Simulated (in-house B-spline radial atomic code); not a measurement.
# Cm⁵⁺: excited configurations

Aim: the energies of several excited configurations of Cm⁵⁺ above a reference configuration, each from its own self-consistent run.

The numbers are computed with in-house B-spline radial atomic code version 1 (non-relativistic Hartree-Fock, average of configuration, point nucleus, basis-set limit), except any that are marked as measured or tabulated.

## Step 1: The atom as given

* element: curium (Z = 96)
* charge: +5
* electrons: 91
* configuration: [Rn] 5f5
* Hamiltonian: non-relativistic
* nucleus: point

Outer shells as boxes (Hund's rule):

[Rn] 5f5
```
[Rn] core
5f [↑ ][↑ ][↑ ][↑ ][↑ ][  ][  ]
```

The boxes draw the filling by Hund's rule, which heavy ions in jj coupling don't follow; these runs average over all states of the configuration.

Settings of the run:

```ini
Z = 96
electrons = 91.0
configuration = [Rn] 5f5
hamiltonian = nr
method = hf
spin_polarised = False
```

The reference is known from an earlier run: -28387.307452 hartree in all. Up to eight levels, counted from the top:

```tsv
orbital	occupation	energy (eV)	<r> (bohr)
4d	10	-994.26	0.3378
4f	14	-614.98	0.3219
5s	2	-375.59	0.7025
5p	6	-314.34	0.7291
5d	10	-204.68	0.7995
6s	2	-102.13	1.511
5f	5	-81.278	1.026
6p	6	-80.696	1.641
```

## Step 2: Configuration [Xe] 4f13 5d9 5f5 6s2 6p6 6f1 6g1

Settings of the run:

```ini
Z = 96
electrons = 91.0
configuration = [Xe] 4f13 5d9 5f5 6s2 6p6 6f1 6g1
hamiltonian = nr
method = hf
spin_polarised = False
```

Main fields of the result record, rounded:

```text
status: converged
iterations: 10
energy [hartree]: {"total": -28358.9154393, "kinetic": 28358.9156273, "nuclear": -66928.2536883, "coulomb": 10662.9164343, "exact_exchange": -452.493812494}
orbitals [hartree, bohr; first row names the columns]:
  - ["name", "occ", "eps", "<r>"]
  - ["1s", 2.0, -4064.0718, 0.015747]
  - ["2s", 2.0, -721.72957, 0.065776]
  - ["2p", 6.0, -698.65682, 0.055489]
  - ["3s", 2.0, -190.80865, 0.16301]
  - ["3p", 6.0, -179.43405, 0.15458]
  - ["3d", 10.0, -158.44831, 0.13384]
  - ["4s", 2.0, -53.900823, 0.34288]
  - ["4p", 6.0, -48.502761, 0.34159]
  - ["4d", 10.0, -38.486767, 0.33625]
  - ["5s", 2.0, -15.097227, 0.69216]
  - ["5p", 6.0, -12.799512, 0.71643]
  - ["4f", 13.0, -24.666918, 0.3186]
  - ["5d", 9.0, -8.732456, 0.77788]
  - ["5f", 5.0, -4.0043904, 0.94908]
  - ["6s", 2.0, -4.4504143, 1.4348]
  - ["6p", 6.0, -3.5959039, 1.5409]
  - ["6f", 1.0, -1.2712977, 2.8713]
  - ["6g", 1.0, -0.53551201, 6.4771]
sum_r [bohr^k]: {"-1": 697.1693, "1": 52.22033, "2": 98.3364}
energy_minus_base [hartree]: 28.3920123
```

Run time: 0.18 s. Hardware: 1 thread, shared host.

energy_minus_base is the energy less that of the reference run.

## Step 3: Run with [Xe] 4f14 5d10 5f4 5g1 6s2 6p5 8f1

Settings of the run:

```ini
Z = 96
electrons = 91.0
configuration = [Xe] 4f14 5d10 5f4 5g1 6s2 6p5 8f1
hamiltonian = nr
method = hf
spin_polarised = False
```

Main fields:

```text
status: converged
iterations: 10
energy [hartree]: {"total": -28382.4180666, "kinetic": 28382.4182114, "nuclear": -67055.0985235, "coulomb": 10747.3041679, "exact_exchange": -457.04192251}
orbitals [hartree, bohr; first row names the columns]:
  - ["name", "occ", "eps", "<r>"]
  - ["1s", 2.0, -4062.7241, 0.015747]
  - ["2s", 2.0, -720.30732, 0.065774]
  - ["2p", 6.0, -697.24706, 0.055487]
  - ["3s", 2.0, -189.39094, 0.16307]
  - ["3p", 6.0, -178.01415, 0.15463]
  - ["3d", 10.0, -157.02571, 0.13389]
  - ["4s", 2.0, -52.864337, 0.34409]
  - ["4p", 6.0, -47.471398, 0.34298]
  - ["4d", 10.0, -37.471162, 0.33766]
  - ["5s", 2.0, -14.684739, 0.70052]
  - ["5p", 6.0, -12.422894, 0.72737]
  - ["4f", 14.0, -23.53265, 0.32173]
  - ["5d", 10.0, -8.3678359, 0.79351]
  - ["5f", 4.0, -3.7988337, 0.99057]
  - ["5g", 1.0, -0.88306821, 3.5884]
  - ["6s", 2.0, -4.3650796, 1.4611]
  - ["6p", 5.0, -3.5749098, 1.5701]
  - ["8f", 1.0, -0.49264526, 8.2328]
sum_r [bohr^k]: {"-1": 698.4906, "1": 53.9722, "2": 129.6906}
energy_minus_base [hartree]: 4.88938496
```

It took 0.21 s on 1 thread, shared host.

## Step 4: Run with [Xe] 4f13 5d9 5f5 6s2 6p6 6f1 8f1

Settings of the run:

```ini
Z = 96
electrons = 91.0
configuration = [Xe] 4f13 5d9 5f5 6s2 6p6 6f1 8f1
hamiltonian = nr
method = hf
spin_polarised = False
```

Main fields:

```text
status: converged
iterations: 15
energy [hartree]: {"total": -28358.8772259, "kinetic": 28358.8772241, "nuclear": -66924.6068467, "coulomb": 10659.3494484, "exact_exchange": -452.497051752}
orbitals [hartree, bohr; first row names the columns]:
  - ["name", "occ", "eps", "<r>"]
  - ["1s", 2.0, -4064.1097, 0.015747]
  - ["2s", 2.0, -721.7673, 0.065775]
  - ["2p", 6.0, -698.69459, 0.055489]
  - ["3s", 2.0, -190.84659, 0.16301]
  - ["3p", 6.0, -179.47197, 0.15458]
  - ["3d", 10.0, -158.48616, 0.13384]
  - ["4s", 2.0, -53.93999, 0.34289]
  - ["4p", 6.0, -48.541924, 0.34159]
  - ["4d", 10.0, -38.525888, 0.33626]
  - ["5s", 2.0, -15.138614, 0.69219]
  - ["5p", 6.0, -12.841041, 0.71647]
  - ["4f", 13.0, -24.705947, 0.31861]
  - ["5d", 9.0, -8.7742508, 0.77793]
  - ["5f", 5.0, -4.0465156, 0.94877]
  - ["6s", 2.0, -4.4932446, 1.4346]
  - ["6p", 6.0, -3.6384785, 1.5403]
  - ["6f", 1.0, -1.2951721, 2.8326]
  - ["8f", 1.0, -0.51213785, 8.186]
sum_r [bohr^k]: {"-1": 697.1313, "1": 53.88593, "2": 124.353}
energy_minus_base [hartree]: 28.4302256
```

Wall time 0.3 s (1 thread, shared host).

## Step 5: The excitation energies

| net move | configuration | energy above the reference (eV) | largest <r> (bohr) |
| --- | --- | --- | --- |
| 5f, 6p → 5g, 8f | [Xe] 4f14 5d10 5f4 5g1 6s2 6p5 8f1 | 133.05 | 8.23 |
| 4f, 5d → 6f, 6g | [Xe] 4f13 5d9 5f5 6s2 6p6 6f1 6g1 | 772.59 | 6.48 |
| 4f, 5d → 6f, 8f | [Xe] 4f13 5d9 5f5 6s2 6p6 6f1 8f1 | 773.63 | 8.19 |

What this shows: The energies run from 133.05 eV (5f, 6p → 5g, 8f) to 773.63 eV (4f, 5d → 6f, 8f). 3 of them lie more than 2 % above the ionisation threshold that Koopmans' theorem gives (80.696 eV), where such states can decay by emitting an electron. Two partly filled shells share a symmetry and can mix in the average, which may lower the energy, for: 5f, 6p → 5g, 8f; 4f, 5d → 6f, 6g; 4f, 5d → 6f, 8f. These are averages over configurations, without correlation, not spectroscopic levels.
